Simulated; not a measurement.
# LaSi2 (ThSi2 type): the equilibrium volume

At what volume is LaSi2 (ThSi2 type) free of pressure?

Method: DFT PBE, scalar-relativistic, plane waves, PAW.

1 further run of the same task is left out (it didn't finish).

**1. The system as given**

Symmetry: I4_1/amd, No. 141, tetragonal system. The conventional cell has a = 4.183 Å, b = 4.183 Å, c = 14.545 Å, α = 90.00°, β = 90.00°, γ = 90.00°. Around La (site symmetry -4m2) lie 12 Si at 3.20 Å. Around Si (site symmetry 2mm) lie 3 Si at 2.41 to 2.43 Å and 6 La at 3.20 Å.

As a file:

```cif
data_structure
_symmetry_space_group_name_H-M 'I4_1/amd:1'
_symmetry_Int_Tables_number 141
_cell_length_a 4.1832
_cell_length_b 4.1832
_cell_length_c 14.5447
_cell_angle_alpha 90.000
_cell_angle_beta 90.000
_cell_angle_gamma 90.000
_cell_volume 254.52
loop_
_atom_site_label
_atom_site_type_symbol
_atom_site_symmetry_multiplicity
_atom_site_Wyckoff_symbol
_atom_site_fract_x
_atom_site_fract_y
_atom_site_fract_z
_atom_site_occupancy
La1 La 4 a 0.00000 0.00000 0.00000 1
Si1 Si 8 e 0.00000 0.00000 0.41650 1
```

**2. Full relaxation (PBE, 6×6×6 mesh)**

Contents of input.yaml:

```yaml
crystal:
  lattice:
    - [-2.0915777704, 2.0915777704, 7.2723642015]
    - [2.0915777704, -2.0915777704, 7.2723642015]
    - [2.0915777704, 2.0915777704, -7.2723642015]
  atoms:
    - { symbol: La, position: [0.0, 0.0, 0.0] }
    - { symbol: La, position: [0.75, 0.25, 0.5] }
    - { symbol: Si, position: [0.4165, 0.4165, 0.0] }
    - { symbol: Si, position: [0.1665, 0.6665, 0.5] }
    - { symbol: Si, position: [0.3335, 0.8335, 0.5] }
    - { symbol: Si, position: [0.5835, 0.5835, 0.0] }
basis:
  ecutwfc: 420
  ecutrho_ratio: 4
kpoints:
  mp_grid: { grid: [6, 6, 6] }
hamiltonian:
  xc: pbe
scf:
  occupations: { method: gaussian, width: 0.05 }
output:
  forces: true
  stress: true
  eigenvalues: true
relax:
  f_tol: 0.03
  max_steps: 60
  cell: { stress_tol: 0.3 }
```

On the command line:

```bash
$ dft run input.yaml --threads 4 --pin off --max-ram 8192MiB --backend cpu --events-out ev --progress --plain --runs-dir out
```

The log of the run:

```text
Warning: RAYON_NUM_THREADS=4 ignored (pool sized by the plan → 4); use --threads N
basis.fft_grid_basis auto: the FFT boxes are laid along the combinations [[1, 0, 1], [0, 1, 1], [0, 0, 1]] of the cell's own vectors, 4.183, 4.183 and 7.851 Å long. The dense box has 30×30×54 points. Along the cell's own vectors, as sized, it would have 54×54×54, 3.24 times as many. Of the 16 symmetry operations that the crystal satisfies within crystal.symmetry.tolerance (time reversal apart; of a slab, those that keep its plane) the dense box along the cell's own vectors carries 16, and the one as laid loses 12 of those. basis.fft_grid_basis: typed keeps the cell's own vectors: state it where this run's energies or levels are differenced outside the engine with another run's, or held beside a run that keeps those vectors.
Engine: dft, aarch64-unknown-linux-gnu
Pseudopotentials: kind: paw
Pseudopotential: La, paw, valence charge 11, recommended cutoff 420 eV (normal), La.paw
Pseudopotential: Si, paw, valence charge 4, recommended cutoff 420 eV (normal), Si.paw
Functional definition: PBE
  parameter kappa = 0.804
  parameter beta = 0.06672455060314922
  exchange = pbe_x(kappa = kappa, mu = beta*pi^2/3)
  correlation = pbe_c(beta = beta)
Crystal: 6 atoms, lattice volume = 127.258 Å³
Basis set: ecut = 420 eV, 2453 PW (Γ), FFT grids on a1+a3, a2+a3, a3, exchange–correlation on 60×60×108 points (8 copies of the dense FFT grid, shifted against one another)
Bands: 25, of which v1, the nominal top of the filled ones, is band 19 counted from 1 (18 counted from 0)
Symmetry: 16 space group operations
Space group: I41/amd (ITA 141), of the structure as read, at distance tolerance 5.0e-5 Å
k-points: 30 of 216
Non-local potential: La, projectors of the file, l = 0: 3, l = 1: 2, l = 2: 2, l = 3: 3
Non-local potential: Si, projectors of the file, l = 0: 2, l = 1: 2, l = 2: 2
PAW form: soft (Blöchl's): semilocal exchange-correlation on the pseudo side does not see the compensation charge
PAW one-centre angular grid: La, 590 points (default); XC on 64 Gauss nodes
PAW one-centre angular grid: Si, 110 points (default); XC on 64 Gauss nodes
Initial density: superposition of atomic densities (neutral atoms: chi_scale 0, normalization atom), corrected by the library's trained network
Initial wavefunctions: pseudopotential atomic-orbital guess
Functional: x = pbe(κ = 0.804, μ = 0.2195149727645171), c = pbe(β = 0.06672455060314922)
SCF iter   1: F=—  HF=-15047.356147 eV  |F-HF|=—  |Δ(HF+E_count)|=         —  Δρ=2.12e-3  dr2=7.88e-3  ethr=1.77e-3  ⟨swp⟩=7.2  Hψ=4293  notcnv=0
preconditioner: auto → Kerker (q_TF=auto, 2.231 Å⁻¹)  [metal: Δε(μ)=0.006 eV  Ē_g=9.966 eV  σ=0.050 eV  W_gap=0.06  n_scr=24 (ndim 8)  ℏωp=19.2 eV  f_vac=0.000  D(μ)=5.49/eV (n_scr^D=50)]
SCF iter   2: F=—  HF=-15047.353916 eV  |F-HF|=—  |Δ(HF+E_count)|=   2.23e-3  Δρ=1.21e-3  dr2=2.58e-3  ethr=2.07e-5  ⟨swp⟩=2.1  Hψ=1442  notcnv=0  defer=4
SCF iter   3: F=—  HF=-15047.353367 eV  |F-HF|=—  |Δ(HF+E_count)|=   5.49e-4  Δρ=1.71e-4  dr2=5.15e-5  ethr=6.80e-6  ⟨swp⟩=2.1  Hψ=1118  notcnv=0  defer=5
SCF iter   4: F=—  HF=-15047.353354 eV  |F-HF|=—  |Δ(HF+E_count)|=   1.32e-5  Δρ=8.65e-5  dr2=1.27e-5  ethr=1.36e-7  ⟨swp⟩=2.2  Hψ=1181  notcnv=0  defer=6
SCF iter   5: F=—  HF=-15047.353353 eV  |F-HF|=—  |Δ(HF+E_count)|=   1.04e-6  Δρ=1.31e-5  dr2=2.69e-7  ethr=3.34e-8  ⟨swp⟩=2.5  Hψ=1055  notcnv=0  defer=6
SCF iter   6: F=-15047.353353 eV  HF=-15047.353353 eV  |F-HF|=3.84e-10  |Δ(HF+E_count)|=   9.40e-9  Δρ=3.28e-6  dr2=1.33e-8  ethr=2.63e-10  ⟨swp⟩=10.8  Hψ=3756  notcnv=0
SCF 1 converged in 6 iterations: F = -15047.353353 eV  dr2 = 1.33e-8
relax step   1: F+E_penalty+E_count = -15047.35335304 eV  Δ(F+E_penalty+E_count) = +0.000e0 eV  max|allowed force component| = 1.021e-1 eV/Å  Δτ_max = 0.0000 Å  P = +1.712 GPa  Ω = 127.258 Å³  (6 SCF iters, dr2 threshold 1.00e-7 eV, accepted)
Crystal: 6 atoms, lattice volume = 130.857 Å³
Basis set: ecut = 420 eV, 2537 PW (Γ), FFT grids on a1+a3, a2+a3, a3, exchange–correlation on 60×60×108 points (8 copies of the dense FFT grid, shifted against one another)
Initial density: handed on by an earlier stage of this run
Initial wavefunctions: those handed on with the density
iter 1 solved again at ethr=1.21e-5 eV; its pass at ethr=3.10e-3 eV (dr2=4.60e-3 eV) is discarded
SCF iter   1: F=—  HF=-15047.380943 eV  |F-HF|=—  |Δ(HF+E_count)|=         —  Δρ=1.63e-3  dr2=4.71e-3  ethr=1.21e-5  ⟨swp⟩=2.1  Hψ=6479  notcnv=0
preconditioner: auto → Kerker (q_TF=auto, 2.220 Å⁻¹)  [metal: Δε(μ)=0.035 eV  Ē_g=9.915 eV  σ=0.050 eV  W_gap=0.37  n_scr=24 (ndim 8)  ℏωp=18.9 eV  f_vac=0.000  D(μ)=3.73/eV (n_scr^D=32)]
SCF iter   2: F=—  HF=-15047.379891 eV  |F-HF|=—  |Δ(HF+E_count)|=   1.05e-3  Δρ=9.94e-4  dr2=1.78e-3  ethr=1.21e-5  ⟨swp⟩=1.0  Hψ=750  notcnv=0
SCF iter   3: F=—  HF=-15047.379293 eV  |F-HF|=—  |Δ(HF+E_count)|=   5.99e-4  Δρ=1.07e-4  dr2=1.16e-5  ethr=4.69e-6  ⟨swp⟩=2.4  Hψ=1111  notcnv=0
SCF iter   4: F=—  HF=-15047.379278 eV  |F-HF|=—  |Δ(HF+E_count)|=   1.41e-5  Δρ=2.57e-5  dr2=1.46e-6  ethr=1.58e-9  ⟨swp⟩=10.4  Hψ=4883  notcnv=0
SCF iter   5: F=-15047.379278 eV  HF=-15047.379278 eV  |F-HF|=1.29e-8  |Δ(HF+E_count)|=   4.33e-8  Δρ=8.21e-6  dr2=1.23e-7  ethr=1.58e-9  ⟨swp⟩=5.7  Hψ=3303  notcnv=0
SCF 2 converged in 5 iterations: F = -15047.379278 eV  dr2 = 1.23e-7
relax step   2: F+E_penalty+E_count = -15047.37927838 eV  Δ(F+E_penalty+E_count) = -2.593e-2 eV  max|allowed force component| = 1.446e-1 eV/Å  Δτ_max = 0.0054 Å  P = -0.472 GPa  Ω = 130.857 Å³  energy of the carried Pulay correction = -3.530e-4 eV  (5 SCF iters, dr2 threshold 6.00e-7 eV, accepted)
Crystal: 6 atoms, lattice volume = 130.679 Å³
Basis set: ecut = 420 eV, 2529 PW (Γ), FFT grids on a1+a3, a2+a3, a3, exchange–correlation on 60×60×108 points (8 copies of the dense FFT grid, shifted against one another)
iter 1 solved again at ethr=7.98e-7 eV; its pass at ethr=3.10e-3 eV (dr2=3.03e-4 eV) is discarded
SCF iter   1: F=—  HF=-15047.385283 eV  |F-HF|=—  |Δ(HF+E_count)|=         —  Δρ=5.83e-4  dr2=4.76e-4  ethr=7.98e-7  ⟨swp⟩=2.8  Hψ=5913  notcnv=0
eigensolver tolerance schedule calibrated: the retry pair's looser diagonalisation under-reported the residual by θ = 0.36 (0.10/decade); ethr = c·dr2/N_el runs at the constant in force after the calibration composes with the one it found (an armed cap, an earlier calibration), c = 9.8e-2
preconditioner: auto → Resta (q_TF=auto, 2.221 Å⁻¹)  ε∞=4.6  [insulator: Δε(μ)=0.056 eV  Ē_g=9.938 eV  σ=0.050 eV  W_gap=0.53  n_scr=24 (ndim 8)  ℏωp=18.9 eV  f_vac=0.000  D(μ)=3.22/eV (n_scr^D=24)  ε∞_Penn≈4.6]
SCF iter   2: F=—  HF=-15047.385171 eV  |F-HF|=—  |Δ(HF+E_count)|=   1.12e-4  Δρ=3.31e-4  dr2=1.52e-4  ethr=7.98e-7  ⟨swp⟩=1.0  Hψ=750  notcnv=0
SCF iter   3: F=—  HF=-15047.385131 eV  |F-HF|=—  |Δ(HF+E_count)|=   4.00e-5  Δρ=2.76e-5  dr2=8.63e-7  ethr=3.90e-7  ⟨swp⟩=2.3  Hψ=1107  notcnv=0
SCF iter   4: F=-15047.385131 eV  HF=-15047.385131 eV  |F-HF|=2.38e-8  |Δ(HF+E_count)|=   1.79e-7  Δρ=7.85e-6  dr2=9.87e-8  ethr=1.54e-9  ⟨swp⟩=9.2  Hψ=4433  notcnv=0
the search or the solves at the SCF's close seem to have found levels that the self-consistency loop had missed (the run counts 2). By its estimate they hold under 1e-12 electrons; where the run keeps them, the occupations were computed again with them
SCF 3 converged in 4 iterations: F = -15047.385131 eV  dr2 = 9.87e-8
relax step   3: F+E_penalty+E_count = -15047.38513140 eV  Δ(F+E_penalty+E_count) = -5.853e-3 eV  max|allowed force component| = 1.287e-1 eV/Å  Δτ_max = 0.0016 Å  P = -0.365 GPa  Ω = 130.679 Å³  energy of the carried Pulay correction = -3.358e-4 eV  (4 SCF iters, dr2 threshold 6.00e-7 eV, accepted)
Crystal: 6 atoms, lattice volume = 130.000 Å³
Basis set: ecut = 420 eV, 2495 PW (Γ), FFT grids on a1+a3, a2+a3, a3, exchange–correlation on 60×60×108 points (8 copies of the dense FFT grid, shifted against one another)
iter 1 solved again at ethr=1.50e-5 eV; its pass at ethr=3.10e-3 eV (dr2=5.71e-3 eV) is discarded
SCF iter   1: F=—  HF=-15047.389715 eV  |F-HF|=—  |Δ(HF+E_count)|=         —  Δρ=2.04e-3  dr2=5.88e-3  ethr=1.50e-5  ⟨swp⟩=1.4  Hψ=6636  notcnv=0
preconditioner: auto → Kerker (q_TF=auto, 2.223 Å⁻¹)  [metal: Δε(μ)=0.052 eV  Ē_g=9.937 eV  σ=0.050 eV  W_gap=0.43  n_scr=24 (ndim 8)  ℏωp=19.0 eV  f_vac=0.000  D(μ)=4.69/eV (n_scr^D=32)]
SCF iter   2: F=—  HF=-15047.388464 eV  |F-HF|=—  |Δ(HF+E_count)|=   1.25e-3  Δρ=1.25e-3  dr2=2.22e-3  ethr=1.50e-5  ⟨swp⟩=1.0  Hψ=750  notcnv=0
SCF iter   3: F=—  HF=-15047.387853 eV  |F-HF|=—  |Δ(HF+E_count)|=   6.12e-4  Δρ=1.33e-4  dr2=3.23e-5  ethr=5.84e-6  ⟨swp⟩=2.1  Hψ=1030  notcnv=0
SCF iter   4: F=—  HF=-15047.387856 eV  |F-HF|=—  |Δ(HF+E_count)|=   3.09e-6  Δρ=3.73e-5  dr2=2.83e-6  ethr=8.49e-8  ⟨swp⟩=2.0  Hψ=1246  notcnv=0
SCF iter   5: F=-15047.387855 eV  HF=-15047.387855 eV  |F-HF|=1.81e-8  |Δ(HF+E_count)|=   4.90e-7  Δρ=7.98e-6  dr2=1.20e-7  ethr=1.58e-9  ⟨swp⟩=9.0  Hψ=4475  notcnv=0
the search or the solves at the SCF's close seem to have found levels that the self-consistency loop had missed (the run counts 1). By its estimate they hold under 1e-12 electrons; where the run keeps them, the occupations were computed again with them
SCF 4 converged in 5 iterations: F = -15047.387855 eV  dr2 = 1.20e-7
relax step   4: F+E_penalty+E_count = -15047.38785531 eV  Δ(F+E_penalty+E_count) = -2.724e-3 eV  max|allowed force component| = 1.547e-1 eV/Å  Δτ_max = 0.0150 Å  P = +0.154 GPa  Ω = 130.000 Å³  energy of the carried Pulay correction = -2.699e-4 eV  (5 SCF iters, dr2 threshold 6.00e-7 eV, accepted)
Crystal: 6 atoms, lattice volume = 130.035 Å³
iter 1 solved again at ethr=1.56e-6 eV; its pass at ethr=3.10e-3 eV (dr2=5.93e-4 eV) is discarded
SCF iter   1: F=—  HF=-15047.390933 eV  |F-HF|=—  |Δ(HF+E_count)|=         —  Δρ=5.32e-4  dr2=8.09e-4  ethr=1.56e-6  ⟨swp⟩=2.8  Hψ=5677  notcnv=0
preconditioner: auto → Kerker (q_TF=auto, 2.223 Å⁻¹)  [metal: Δε(μ)=0.046 eV  Ē_g=9.931 eV  σ=0.050 eV  W_gap=0.42  n_scr=24 (ndim 8)  ℏωp=19.0 eV  f_vac=0.000  D(μ)=4.86/eV (n_scr^D=32)]
SCF iter   2: F=—  HF=-15047.390737 eV  |F-HF|=—  |Δ(HF+E_count)|=   1.96e-4  Δρ=3.08e-4  dr2=2.62e-4  ethr=1.56e-6  ⟨swp⟩=2.4  Hψ=1045  notcnv=0
SCF iter   3: F=—  HF=-15047.390647 eV  |F-HF|=—  |Δ(HF+E_count)|=   8.99e-5  Δρ=3.89e-5  dr2=1.72e-6  ethr=6.90e-7  ⟨swp⟩=2.0  Hψ=1076  notcnv=0
SCF iter   4: F=-15047.390647 eV  HF=-15047.390647 eV  |F-HF|=2.66e-8  |Δ(HF+E_count)|=   1.03e-8  Δρ=9.62e-6  dr2=1.35e-7  ethr=1.58e-9  ⟨swp⟩=9.1  Hψ=4528  notcnv=0
SCF 5 converged in 4 iterations: F = -15047.390647 eV  dr2 = 1.35e-7
relax step   5: F+E_penalty+E_count = -15047.39064681 eV  Δ(F+E_penalty+E_count) = -2.791e-3 eV  max|allowed force component| = 1.725e-2 eV/Å  Δτ_max = 0.0084 Å  P = +0.104 GPa  Ω = 130.035 Å³  energy of the carried Pulay correction = -2.733e-4 eV  (4 SCF iters, dr2 threshold 6.00e-7 eV, accepted)
Initial wavefunctions: pseudopotential atomic-orbital guess (no wavefunctions were taken with the density)
iter 1 solved again at ethr=3.51e-7 eV; its pass at ethr=3.10e-3 eV (dr2=1.33e-4 eV) is discarded
SCF iter   1: F=—  HF=-15047.391138 eV  |F-HF|=—  |Δ(HF+E_count)|=         —  Δρ=2.74e-5  dr2=2.28e-7  ethr=3.51e-7  ⟨swp⟩=3.2  Hψ=6260  notcnv=0
preconditioner: auto → Kerker (q_TF=auto, 2.223 Å⁻¹)  [metal: Δε(μ)=0.048 eV  Ē_g=9.932 eV  σ=0.050 eV  W_gap=0.44  n_scr=24 (ndim 8)  ℏωp=19.0 eV  f_vac=0.000  D(μ)=4.82/eV (n_scr^D=32)]
SCF iter   2: F=—  HF=-15047.391137 eV  |F-HF|=—  |Δ(HF+E_count)|=   1.43e-6  Δρ=1.48e-5  dr2=7.53e-8  ethr=5.99e-10  ⟨swp⟩=2.3  Hψ=1347  notcnv=0
SCF iter   3: F=—  HF=-15047.391137 eV  |F-HF|=—  |Δ(HF+E_count)|=   3.52e-7  Δρ=1.48e-6  dr2=3.41e-9  ethr=1.98e-10  ⟨swp⟩=2.0  Hψ=1083  notcnv=0
SCF iter   4: F=-15047.391137 eV  HF=-15047.391137 eV  |F-HF|=1.96e-10  |Δ(HF+E_count)|=  1.09e-11  Δρ=4.77e-7  dr2=2.10e-10  ethr=5.68e-12  ⟨swp⟩=7.6  Hψ=3243  notcnv=0
SCF 6 converged in 4 iterations: F = -15047.391137 eV  dr2 = 2.10e-10
relax step   6: F+E_penalty+E_count = -15047.39113699 eV  Δ(F+E_penalty+E_count) = -4.902e-4 eV  max|allowed force component| = 1.734e-2 eV/Å  Δτ_max = 0.0000 Å  P = +0.110 GPa  Ω = 130.035 Å³  stress off target by 1.24e-1 GPa  SCF on the basis re-selected at this cell (its energy is not comparable with the rows above)  (4 SCF iters)
basis re-selected at this cell: Δ(F+E_penalty+E_count) = -4.902e-4 eV, ΔP = +0.006 GPa vs the last step (what re-selecting the basis moved, of the pressure what is left beyond the Pulay correction that the steps carried, after the strain that the cell walked since its last selection, with what the two solves' SCF thresholds leave and, on support functions, any second-order correction that the steps lacked; it is no measure of the basis error at this ecutwfc). This SCF's stress stands 1.24e-1 GPa from its target on what of the cell is left free (relax.cell.stress_tol is 3.00e-1 GPa) and its largest allowed force component is 1.73e-2 eV/Å (relax.f_tol is 3.00e-2 eV/Å): within both
SCF converged after 4 iterations
Free energy (F): -15047.391137 eV
Harris-Foulkes:  -15047.391137 eV  (|F-HF|=1.96e-10)
Internal energy: -15047.385115 eV  (E = F + TS)
E sigma→0 (E₀):  -15047.388126 eV
Entropy (-TS):   -0.006022 eV (-1.004 meV/atom)
Fermi energy:    10.934615 eV
--- Per-component energies (eV) ---
  E_band       = -10.020111
  E_kinetic    = 548.355213
  E_local      = -669.828417  (includes V_loc(G=0)·N_el)
  E_nonlocal   = 294.233704
  E_hartree    = 220.083940
  E_xc         = -502.191034
  E_vxc        = -485.953722  (∫ρ·V_xc dr)
  E_paw        = -12883.889586  (= ΣΔE_a)
  E_vpaw       = -136.994636  (= ΣTr[D̂ρ^β])
  E_aug_tail   = 0.000026  (compensation charges beyond the density's cutoff)
  E_ewald      = -2054.148961
  E_smearing   = -0.006022  (= −TS)
  E_closure    = 0.000000  (closes the sum)
  Σ components = -15047.391137   (vs F -15047.391137, Δ=0.00e0)
--- Forces (eV/Å), atoms counted from 1 ---
  atom   1  La    -0.00000000     0.00000000    -0.00000000
  atom   2  La     0.00000000     0.00000000     0.00000000
  atom   3  Si     0.00000000     0.00000000    -0.01733618
  atom   4  Si    -0.00000000    -0.00000000    -0.01733618
  atom   5  Si    -0.00000000     0.00000000     0.01733618
  atom   6  Si     0.00000000     0.00000000     0.01733618
  max |Σ_I F_I| component: 1.04e-17 eV/Å
--- Stress (GPa, compression-positive) ---
        0.124310       0.000000       0.000000
        0.000000       0.124310      -0.000000
        0.000000      -0.000000       0.082403
  P = ⅓ Tr σ = 0.1103 GPa (1.103 kbar)
--- Band table (eV; the first three rows and the last of 30) ---
  k-point 0: bands = ["-21.6015", "-21.5556", "-5.7991", "-5.3070", "-5.3070", "-5.2910", "-5.2910", "-5.1699", "-0.3386", "2.2468", "2.6969", "7.4875", "7.4875", "8.0360", "8.2190", "8.6994", "8.6994", "10.0673", "10.1499", "10.7328", "11.6492", "12.0564", "12.0564", "12.1647", "12.1647"]
  k-point 1: bands = ["-21.5900", "-21.5508", "-5.7183", "-5.4366", "-5.4041", "-5.3896", "-5.3629", "-5.1622", "0.1803", "2.2606", "2.8638", "6.3300", "6.3798", "7.5815", "8.1400", "8.9214", "10.0220", "10.0497", "10.5134", "10.6126", "10.9204", "11.2156", "11.9507", "12.5581", "12.7419"]
  k-point 2: bands = ["-21.5654", "-21.5433", "-5.6075", "-5.5928", "-5.5643", "-5.5103", "-5.4341", "-5.2000", "0.9532", "2.1731", "2.6103", "5.0564", "6.4776", "6.9030", "7.6294", "8.9800", "9.0516", "9.4498", "10.6873", "11.5462", "11.8343", "12.4705", "12.7730", "12.9215", "12.9604"]
  k-point 29: bands = ["-21.5787", "-21.5787", "-5.5073", "-5.5073", "-5.3632", "-5.3632", "-5.2332", "-5.2332", "0.5014", "0.5014", "5.1983", "5.1983", "7.5239", "7.5239", "8.6245", "8.6245", "8.7377", "8.7377", "11.2192", "11.2192", "11.9125", "11.9125", "12.6627", "12.6627", "12.7608"]
--- Relaxed structure (5 steps of the walk, 5 accepted, 1 SCFs on fresh bases) ---
  F+E_penalty+E_count = -15047.39113699 eV   max|allowed force component| = 1.734e-2 eV/Å   (the final SCF, on the basis selected at the relaxed cell)
  cell:  # Å, volume = 130.0345 Å³
    - [-2.140466424683526, 2.140466424683526, 7.095480559130737]
    - [2.140466424683526, -2.140466424683526, 7.095480559130737]
    - [2.140466424683526, 2.140466424683526, -7.095480559130737]
  atoms:
    - { symbol: La, position: [-4.9695080464657206e-20, -4.969508046465701e-20, 1.4937561950221095e-34] }
    - { symbol: La, position: [0.75, 0.25, 0.49999999999999994] }
    - { symbol: Si, position: [0.416689925551126, 0.416689925551126, 6.944886913189537e-36] }
    - { symbol: Si, position: [0.1666899255511259, 0.6666899255511258, 0.49999999999999994] }
    - { symbol: Si, position: [0.3333100744488741, 0.8333100744488741, 0.49999999999999994] }
    - { symbol: Si, position: [0.5833100744488741, 0.5833100744488741, 5.907529310216916e-34] }
```

It took 11 s on 4 threads of Arm Neoverse V2, shared host; peak memory 0.5 GiB.

The steps of the relaxation:

| step | energy from step 1 (meV/atom) | largest force component (eV/Å) | pressure (GPa) | volume (Å³/atom) |
| --- | --- | --- | --- | --- |
| 1 | 0.0 | 0.102 | 1.71 | 21.210 |
| 2 | -4.3 | 0.145 | -0.47 | 21.809 |
| 3 | -5.3 | 0.129 | -0.37 | 21.780 |
| 4 | -5.8 | 0.155 | 0.15 | 21.667 |
| 5 | -6.2 | 0.017 | 0.10 | 21.672 |
| 6 | -6.3 | 0.017 | 0.11 | 21.672 |

Step 1 is the start. Step 6 repeats the geometry before it on a plane-wave basis chosen anew for the final cell, which shifts the energy by -0.1 meV/atom.

Result: volume 21.672 Å³/atom, pressure 0.11 GPa, no gap.

**3. The cell, before and after**

The cell before and after:

| cell as typed | before | after | change |
| --- | --- | --- | --- |
| a (Å) | 7.851 | 7.714 | -1.7 % |
| b (Å) | 7.851 | 7.714 | -1.7 % |
| c (Å) | 7.851 | 7.714 | -1.7 % |
| α (°) | 149.10 | 147.78 | -1.32° |
| β (°) | 149.10 | 147.78 | -1.32° |
| γ (°) | 44.27 | 46.21 | +1.94° |
| volume (Å³/atom) | 21.210 | 21.672 | +2.2 % |
| shortest distance (Å) | 2.415 | 2.365 | -2.1 % |
| space group | I4_1/amd | I4_1/amd | same |

**4. Results**

```
         quantity                                                                       value
           volume                                                              21.672 Å³/atom
         pressure                                                                    0.11 GPa
conventional cell  a = 4.281 Å, b = 4.281 Å, c = 14.191 Å, α = 90.00°, β = 90.00°, γ = 90.00°
  gap on the mesh                                                                none (metal)
```

In words: From the first run shown, the volume went from 21.21 to 21.67 Å³/atom (+2.2 %) in one relaxation, where the pressure is zero within 0.11 GPa. The k-mesh is coarse, so small energy differences aren't converged.
